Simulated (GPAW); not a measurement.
# WS (Pm-3m) in GPAW: a series of runs, part 3 of 3

GPAW 26.7.0. The steps go on from the part before.

**5. Relaxation of cell and atoms, PBEsol, target pressure 10 GPa, at which the enthalpy is minimised**

Input file run.py:

```python
from ase.filters import FrechetCellFilter
from ase.io import read, write
from ase.optimize import BFGS
from ase.units import GPa
from gpaw import GPAW, PW, setup_paths

setup_paths.insert(0, '.')

atoms = read('POSCAR')

calc = GPAW(mode=PW(600),
            xc='PBEsol',
            kpts={'size': (9, 9, 9), 'gamma': True},
            occupations={'name': 'fermi-dirac', 'width': 0.05},
            nbands=20,
            convergence={'density': 1e-05, 'forces': 0.0001},
            maxiter=150,
            txt='gpaw.txt')
atoms.calc = calc
opt = BFGS(FrechetCellFilter(atoms, scalar_pressure=10 * GPa), trajectory='relax.traj', logfile='-')
done = opt.run(fmax=0.02, steps=60)
calc.write('gs.gpw')
write('result.traj', atoms)
print('Converged:', done)
print('Cell:', atoms.cell.cellpar().round(4))
print('Volume:', round(atoms.get_volume(), 4))
print(atoms.get_scaled_positions().round(5))
```

Input file POSCAR:

```
WS
1.0
    3.0078900000      0.0000000000      0.0000000000
    0.0000000000      3.0078900000      0.0000000000
    0.0000000000      0.0000000000      3.0078900000
W S
1 1
Direct
    0.5000000000      0.5000000000      0.5000000000
    0.0000000000      0.0000000000      0.0000000000
```

Potentials or basis: PAW data sets generated in the run's folder for this functional, pw.

The run is started by

```bash
$ gpaw-setup -f PBEsol S W
$ OMP_NUM_THREADS=1 python run.py
```

gpaw.txt:

```text
__  _  _
 | _ |_)|_||  |
 |__||  | ||/\| - 26.7.0

Input parameters:
  mode=PW(ecut=600.0),
  convergence={'density': 1e-05, 'forces': 0.0001},
  kpts=MonkhorstPack(size=(9, 9, 9), gamma=True),
  maxiter=150,
  nbands=20,
  occupations=Occupations(name='fermi-dirac', width=0.05),
  xc=XC(name='PBEsol')

Diagonalizing LCAO Hamiltonian
Converting LCAO to pw mode
   .------.
  /|      |
 * |      |
 | | W    |
 | .------.
 |/      /
 S------*

Atoms  # Å, Bohr magnetons
|   | symbol |        x |        y |        z |    initial magnetic moments |
|---|--------|----------|----------|----------|-----------------------------|
| 0 |      W | 1.503945 | 1.503945 | 1.503945 | ( 0.0000,  0.0000,  0.0000) |
[... 826 lines left out ...]

Atoms  # Å, Bohr magnetons
|   | symbol |        x |         y |         z |    initial magnetic moments |
|---|--------|----------|-----------|-----------|-----------------------------|
| 0 |      W | 1.471405 |  1.471405 |  1.471405 | ( 0.0000,  0.0000,  0.0000) |
| 1 |      S | 0.000000 | -0.000000 | -0.000000 | ( 0.0000,  0.0000,  0.0000) |

Unit cell  # Å
| periodic |        x |         y |         z |  lengths |    angles |
|----------|----------|-----------|-----------|----------|-----------|
|      yes | 2.942809 |  0.000000 |  0.000000 | 2.942809 | 90.000000 |
|      yes | 0.000000 |  2.942809 | -0.000000 | 2.942809 | 90.000000 |
|      yes | 0.000000 | -0.000000 |  2.942809 | 2.942809 | 90.000000 |

Number of symmetries: 48
Symmetry operations  # r_c * U_cc + t_c -> r_c
|    | kind |            matrix            |
|----|------|------------------------------|
|  0 |  E   |  1, 0, 0,  0, 1, 0,  0, 0, 1 |
|  1 |  σ   |  1, 0, 0,  0, 1, 0,  0, 0,-1 |
|  2 |  σ   |  1, 0, 0,  0, 0, 1,  0, 1, 0 |
|  3 |  C4  |  1, 0, 0,  0, 0, 1,  0,-1, 0 |
|  4 |  C4  |  1, 0, 0,  0, 0,-1,  0, 1, 0 |
|  5 |  σ   |  1, 0, 0,  0, 0,-1,  0,-1, 0 |
|  6 |  σ   |  1, 0, 0,  0,-1, 0,  0, 0, 1 |
|  7 |  C2  |  1, 0, 0,  0,-1, 0,  0, 0,-1 |
|  8 |  σ   |  0, 1, 0,  1, 0, 0,  0, 0, 1 |
[... 230 lines left out ...]
Stress tensor  # eV/Ang^3
|         x |         y |         z |
|-----------|-----------|-----------|
| -0.062183 |  0.000000 |  0.000000 |
|  0.000000 | -0.062183 |  0.000000 |
|  0.000000 |  0.000000 | -0.062183 |

Forces  # eV/Ang
|        x |       y |       z |
|----------|---------|---------|
| -0.00000 | 0.00000 | 0.00000 |  # W    0
| -0.00000 | 0.00000 | 0.00000 |  # S    1

# Writing to gs.gpw (mode='')
```

stdout:

```text
Step          Energy          fmax
BFGS:    0      -15.033449        1.516959
BFGS:    1      -15.108529        0.798077
BFGS:    2      -15.134681        0.071605
BFGS:    3      -15.134930        0.002961
Converged: True
Cell: [ 2.9428  2.9428  2.9428 90.     90.     90.    ]
Volume: 25.4851
[[0.5 0.5 0.5]
 [0.  0.  0. ]]
```

Wall time 53 s (1 thread of Arm Neoverse V1, shared host); peak memory 0.18 GiB.

What came out:

| Quantity | Value |
| --- | --- |
| Free energy | -16.7256 eV |
| Relaxed volume | 12.74 Å³/atom |
| Relaxed cell | a = 2.943 Å, b = 2.943 Å, c = 2.943 Å, α = 90.00°, β = 90.00°, γ = 90.00° |
| Space group after relaxing (to 0.05 Å) | Pm-3m (No. 221) |
| Energy change on relaxing (the enthalpy is what falls) | +3.5 meV/atom |
| Ionic steps | 4 |
| Pressure after relaxing | 10.0 GPa |
| Band gap on the k mesh | none (metal or under the smearing width) |

The path:
```
step  energy change (eV)  largest force (eV/Å)  pressure (GPa)  volume (Å³)
   1              0.0000                0.0000           -7.86        27.21
   2             -0.0205                0.0000            0.29        26.34
   3              0.0119                0.0000           10.90        25.41
   4              0.0069                0.0000            9.96        25.49
```

Final structure:
```cif
data_structure
_symmetry_space_group_name_H-M 'P 1'
_symmetry_Int_Tables_number 1
_cell_length_a 2.9428
_cell_length_b 2.9428
_cell_length_c 2.9428
_cell_angle_alpha 90.000
_cell_angle_beta 90.000
_cell_angle_gamma 90.000
_cell_volume 25.49
loop_
_atom_site_label
_atom_site_type_symbol
_atom_site_fract_x
_atom_site_fract_y
_atom_site_fract_z
_atom_site_occupancy
W1 W 0.50000 0.50000 0.50000 1
S1 S 0.00000 0.00000 0.00000 1
```

Caveat: the real-space grid changes only in steps as the cell moves.

**6. Relaxation of cell and atoms, PBEsol, target pressure 20 GPa, at which the enthalpy is minimised**

Edit run.py of step 5 so:

```diff
@@ -19,3 +19,3 @@
 atoms.calc = calc
-opt = BFGS(FrechetCellFilter(atoms, scalar_pressure=10 * GPa), trajectory='relax.traj', logfile='-')
+opt = BFGS(FrechetCellFilter(atoms, scalar_pressure=20 * GPa), trajectory='relax.traj', logfile='-')
 done = opt.run(fmax=0.02, steps=60)
```

POSCAR is that of step 5.

Potentials or basis: PAW data sets generated in the run's folder for this functional, pw.

The run is started by

```bash
$ gpaw-setup -f PBEsol S W
$ OMP_NUM_THREADS=1 python run.py
```

It took 55 s on 1 thread of Arm Neoverse V1, shared host; peak memory 0.19 GiB.

The run converged. Its results:

```
Free energy                                            : -16.6565 eV
Relaxed volume                                         : 12.37 Å³/atom
Relaxed cell                                           : a = 2.914 Å, b = 2.914 Å, c = 2.914 Å, α = 90.00°, β = 90.00°, γ = 90.00°
Space group after relaxing (to 0.05 Å)                 : Pm-3m (No. 221)
Energy change on relaxing (the enthalpy is what falls) : +38.1 meV/atom
Ionic steps                                            : 4
Pressure after relaxing                                : 19.9 GPa
Band gap on the k mesh                                 : none (metal or under the smearing width)
```

The path:
```
step  energy change (eV)  largest force (eV/Å)  pressure (GPa)  volume (Å³)
   1              0.0000                0.0000           -7.86        27.21
   2             -0.0117                0.0000            5.43        25.87
   3              0.0945                0.0000           21.93        24.60
   4              0.0763                0.0000           19.90        24.74
```

Final structure:
```
CELL_PARAMETERS angstrom
2.91391 0.00000 0.00000
0.00000 2.91391 0.00000
0.00000 0.00000 2.91391
ATOMIC_POSITIONS crystal
W 0.50000 0.50000 0.50000
S 0.00000 0.00000 0.00000
```

Levels at points of the mesh, in eV from the Fermi level:
```csv
k point,band 8,band 9,band 10,band 11,band 12,band 13
"(0.00, 0.00, 0.00)",-2.83,-2.83,-2.83,1.32,1.32,1.32
```

Caveat: the real-space grid changes only in steps as the cell moves. The run has no spin-orbit coupling, so splittings on W are missing.

**7. Relaxation of cell and atoms, PBEsol, target pressure 30 GPa, at which the enthalpy is minimised**

Edit run.py of step 6 so:

```diff
@@ -19,3 +19,3 @@
 atoms.calc = calc
-opt = BFGS(FrechetCellFilter(atoms, scalar_pressure=20 * GPa), trajectory='relax.traj', logfile='-')
+opt = BFGS(FrechetCellFilter(atoms, scalar_pressure=30 * GPa), trajectory='relax.traj', logfile='-')
 done = opt.run(fmax=0.02, steps=60)
```

POSCAR is that of step 6.

The run is started by

```bash
$ gpaw-setup -f PBEsol S W
$ OMP_NUM_THREADS=1 python run.py
```

Run time: 55 s. Hardware: 1 thread of Arm Neoverse V1, shared host; peak memory 0.18 GiB.

It converged, with:

- Free energy: -16.5572 eV
- Relaxed volume: 12.05 Å³/atom
- Relaxed cell: a = 2.889 Å, b = 2.889 Å, c = 2.889 Å, α = 90.00°, β = 90.00°, γ = 90.00°
- Space group after relaxing (to 0.05 Å): Pm-3m (No. 221)
- Energy change on relaxing (the enthalpy is what falls): +87.9 meV/atom
- Ionic steps: 4
- Pressure after relaxing: 29.8 GPa
- Band gap on the k mesh: none (metal or under the smearing width)

Step by step:
| step | energy change (eV) | largest force (eV/Å) | pressure (GPa) | volume (Å³) |
| --- | --- | --- | --- | --- |
| 1 | 0.0000 | 0.0000 | -7.86 | 27.21 |
| 2 | 0.0125 | 0.0000 | 11.00 | 25.40 |
| 3 | 0.2144 | 0.0000 | 33.14 | 23.91 |
| 4 | 0.1758 | 0.0000 | 29.82 | 24.10 |

Final structure:
```xyz
2
Lattice="2.8886 0.0000 0.0000 0.0000 2.8886 0.0000 0.0000 0.0000 2.8886" Properties=species:S:1:pos:R:3 pbc="T T T"
W     1.4443    1.4443    1.4443
S     0.0000    0.0000    0.0000
```

Levels at points of the mesh, in eV from the Fermi level:
```
           k point  band 6  band 7  band 8  band 9  band 10  band 11  band 12  band 13  band 14  band 15
(0.00, 0.00, 0.00)   -5.42   -5.42   -2.84   -2.84    -2.84     1.35     1.35     1.35     3.97     9.80
```

Caveat: the real-space grid changes only in steps as the cell moves.

**8. Summary**

```tsv
cell	target pressure	gap on the mesh (eV)	pressure (GPa)
relaxed	-	none	0.2
relaxed to 2 GPa	2 GPa	none	2.0
relaxed to 5 GPa	5 GPa	none	5.0
relaxed to 10 GPa	10 GPa	none	10.0
relaxed to 20 GPa	20 GPa	none	19.9
relaxed to 30 GPa	30 GPa	none	29.8
```

Alike in all rows: task relaxation of cell and atoms; level PBEsol; potentials or basis PAW data sets generated in the run's folder for this functional, pw; no spin polarisation; k mesh 9 × 9 × 9; cutoff (eV) 600; smearing fermi-dirac 0.05 eV.

Caveats: the real-space grid changes only in steps as the cell moves.

Total energies depend on the potentials used, so only differences within one code and one set of settings carry meaning.
